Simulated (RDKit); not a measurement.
# C2H7FSSi (SMILES C[SiH](S)CF): UFF

We compute a geometry optimisation of C2H7FSSi. The job is set up through a Python script.

The calculation is run with RDKit 2026.09.1.

1 further run of the same task is left out (set aside as unsound or not needed).

### 1 Starting point

C2H7FSSi: 12 atoms, total charge 0, spin state singlet. SMILES: `C[SiH](S)CF`. Geometry: relaxed at PBE0-D4/def2-TZVP. This is one conformer, not always the lowest. The run starts from this shape.

Bond lengths: C1–Si2 1.861 Å, Si2–S3 2.143 Å, Si2–C4 1.894 Å, C4–F5 1.395 Å, C1–H6 1.091 Å, C1–H7 1.093 Å, C1–H8 1.093 Å, Si2–H9 1.485 Å, S3–H10 1.344 Å, C4–H11 1.095 Å, C4–H12 1.096 Å. Some angles: C1–Si2–S3 113.2°, C1–Si2–C4 110.1°, S3–Si2–C4 108.2°, Si2–C4–F5 110.0°, C1–Si2–H9 111.7°, S3–Si2–H9 104.0°, C4–Si2–H9 109.5°, Si2–C1–H6 110.9°, Si2–C1–H7 111.0°, Si2–C1–H8 109.8°.

### 2 A structure relaxation at UFF

File mol.sdf:

```

     RDKit          3D

 12 11  0  0  0  0  0  0  0  0999 V2000
   -1.4069    0.5216    0.5941 C   0  0  0  0  0  0  0  0  0  0  0  0
    0.3312    0.5842   -0.0670 Si  0  0  1  0  0  4  0  0  0  0  0  0
    1.8175    0.6738    1.4747 S   0  0  0  0  0  0  0  0  0  0  0  0
    0.6766   -0.9435   -1.1320 C   0  0  0  0  0  0  0  0  0  0  0  0
   -0.3079   -1.0758   -2.1109 F   0  0  0  0  0  0  0  0  0  0  0  0
   -1.6384    1.4219    1.1661 H   0  0  0  0  0  0  0  0  0  0  0  0
   -1.5463   -0.3444    1.2459 H   0  0  0  0  0  0  0  0  0  0  0  0
   -2.1155    0.4400   -0.2342 H   0  0  0  0  0  0  0  0  0  0  0  0
    0.5701    1.8117   -0.8682 H   0  0  0  0  0  0  0  0  0  0  0  0
    1.3684   -0.4160    2.1211 H   0  0  0  0  0  0  0  0  0  0  0  0
    1.6494   -0.8712   -1.6285 H   0  0  0  0  0  0  0  0  0  0  0  0
    0.6787   -1.8574   -0.5270 H   0  0  0  0  0  0  0  0  0  0  0  0
  2  1  1  0
  3  2  1  0
  4  2  1  0
  5  4  1  0
  6  1  1  0
  7  1  1  0
  8  1  1  0
  2  9  1  6
 10  3  1  0
 11  4  1  0
 12  4  1  0
M  END
$$$$
```

File ff.py:

```python
import json
import numpy as np
from rdkit import Chem
from rdkit.Chem import AllChem

molecule = Chem.MolFromMolFile("mol.sdf", removeHs=False)
symbols = [a.GetSymbol() for a in molecule.GetAtoms()]
start = molecule.GetConformer().GetPositions().copy()

ff = AllChem.UFFGetMoleculeForceField(molecule)
e0 = ff.CalcEnergy()
print(f"start   E = {e0:.5f} kcal/mol")
path, flag, n = [], 1, 0
while flag and n < 2000:
    flag = ff.Minimize(maxIts=20, forceTol=0.0001)
    n += 20
    path.append((n, ff.CalcEnergy(), molecule.GetConformer().GetPositions().tolist()))
    print(f"{n:5d}   E = {path[-1][1]:.5f} kcal/mol")
print("converged" if flag == 0 else "iteration limit reached")
final = molecule.GetConformer().GetPositions()
for a, p in zip(symbols, final):
    print(f"{a:<2} {p[0]:11.5f} {p[1]:11.5f} {p[2]:11.5f}")
print(f"energy gained {e0 - path[-1][1]:.4f} kcal/mol")
json.dump(dict(symbols=symbols, start=start.tolist(), start_energy=e0, energy=path[-1][1], final=final.tolist(), path=path, success=flag == 0), open("results.json", "w"))
```

The run is started by

```sh
$ python ff.py
```

Output:

```text
start   E = 1.22136 kcal/mol
   20   E = -1.51777 kcal/mol
   40   E = -1.55041 kcal/mol
   60   E = -1.55281 kcal/mol
   80   E = -1.55288 kcal/mol
  100   E = -1.55289 kcal/mol
  120   E = -1.55289 kcal/mol
converged
C     -1.38277     0.51914     0.60482
Si     0.34071     0.59735    -0.10816
S      1.76813     0.72862     1.48910
C      0.67287    -0.94094    -1.11251
F     -0.23337    -1.01798    -2.15240
H     -1.57531     1.43142     1.20576
H     -1.47430    -0.37686     1.25249
H     -2.12170     0.45660    -0.22016
H      0.46059     1.78155    -0.97116
H      1.35004    -0.50032     2.03263
H      1.70283    -0.89859    -1.52221
H      0.56917    -1.83508    -0.46409
energy gained 2.7742 kcal/mol
```

Wall time 0.16 s (1 thread of Intel Xeon Platinum 8488C (Sapphire Rapids), shared host).

Steps, from the record of the run:

| step | energy from the first frame kept (eV) |
| --- | --- |
| 20 | 0.0000 |
| 40 | -0.0014 |
| 60 | -0.0015 |
| 80 | -0.0015 |
| 100 | -0.0015 |
| 120 | -0.0015 |

After the run. Bond lengths: C1–Si2 1.867 Å, Si2–S3 2.146 Å, Si2–C4 1.867 Å, C4–F5 1.382 Å, C1–H6 1.109 Å, C1–H7 1.109 Å, C1–H8 1.109 Å, Si2–H9 1.470 Å, S3–H10 1.407 Å, C4–H11 1.109 Å, C4–H12 1.109 Å. Some angles: C1–Si2–S3 109.4°, C1–Si2–C4 109.6°, S3–Si2–C4 109.4°, Si2–C4–F5 109.5°, C1–Si2–H9 109.5°, S3–Si2–H9 109.5°, C4–Si2–H9 109.5°, Si2–C1–H6 109.4°, Si2–C1–H7 109.5°, Si2–C1–H8 109.5°.

### 3 Outcome

Level: UFF.

```
                      quantity        value
steric energy (arbitrary zero)  -0.00247 Eh
```

In words: At the final geometry: Bond lengths: C1–Si2 1.867 Å, Si2–S3 2.146 Å, Si2–C4 1.867 Å, C4–F5 1.382 Å, C1–H6 1.109 Å, C1–H7 1.109 Å, C1–H8 1.109 Å, Si2–H9 1.470 Å, S3–H10 1.407 Å, C4–H11 1.109 Å, C4–H12 1.109 Å. Some angles: C1–Si2–S3 109.4°, C1–Si2–C4 109.6°, S3–Si2–C4 109.4°, Si2–C4–F5 109.5°, C1–Si2–H9 109.5°, S3–Si2–H9 109.5°, C4–Si2–H9 109.5°, Si2–C1–H6 109.4°, Si2–C1–H7 109.5°, Si2–C1–H8 109.5°. The optimisation took 120 steps and changed the energy by -0.120 eV.
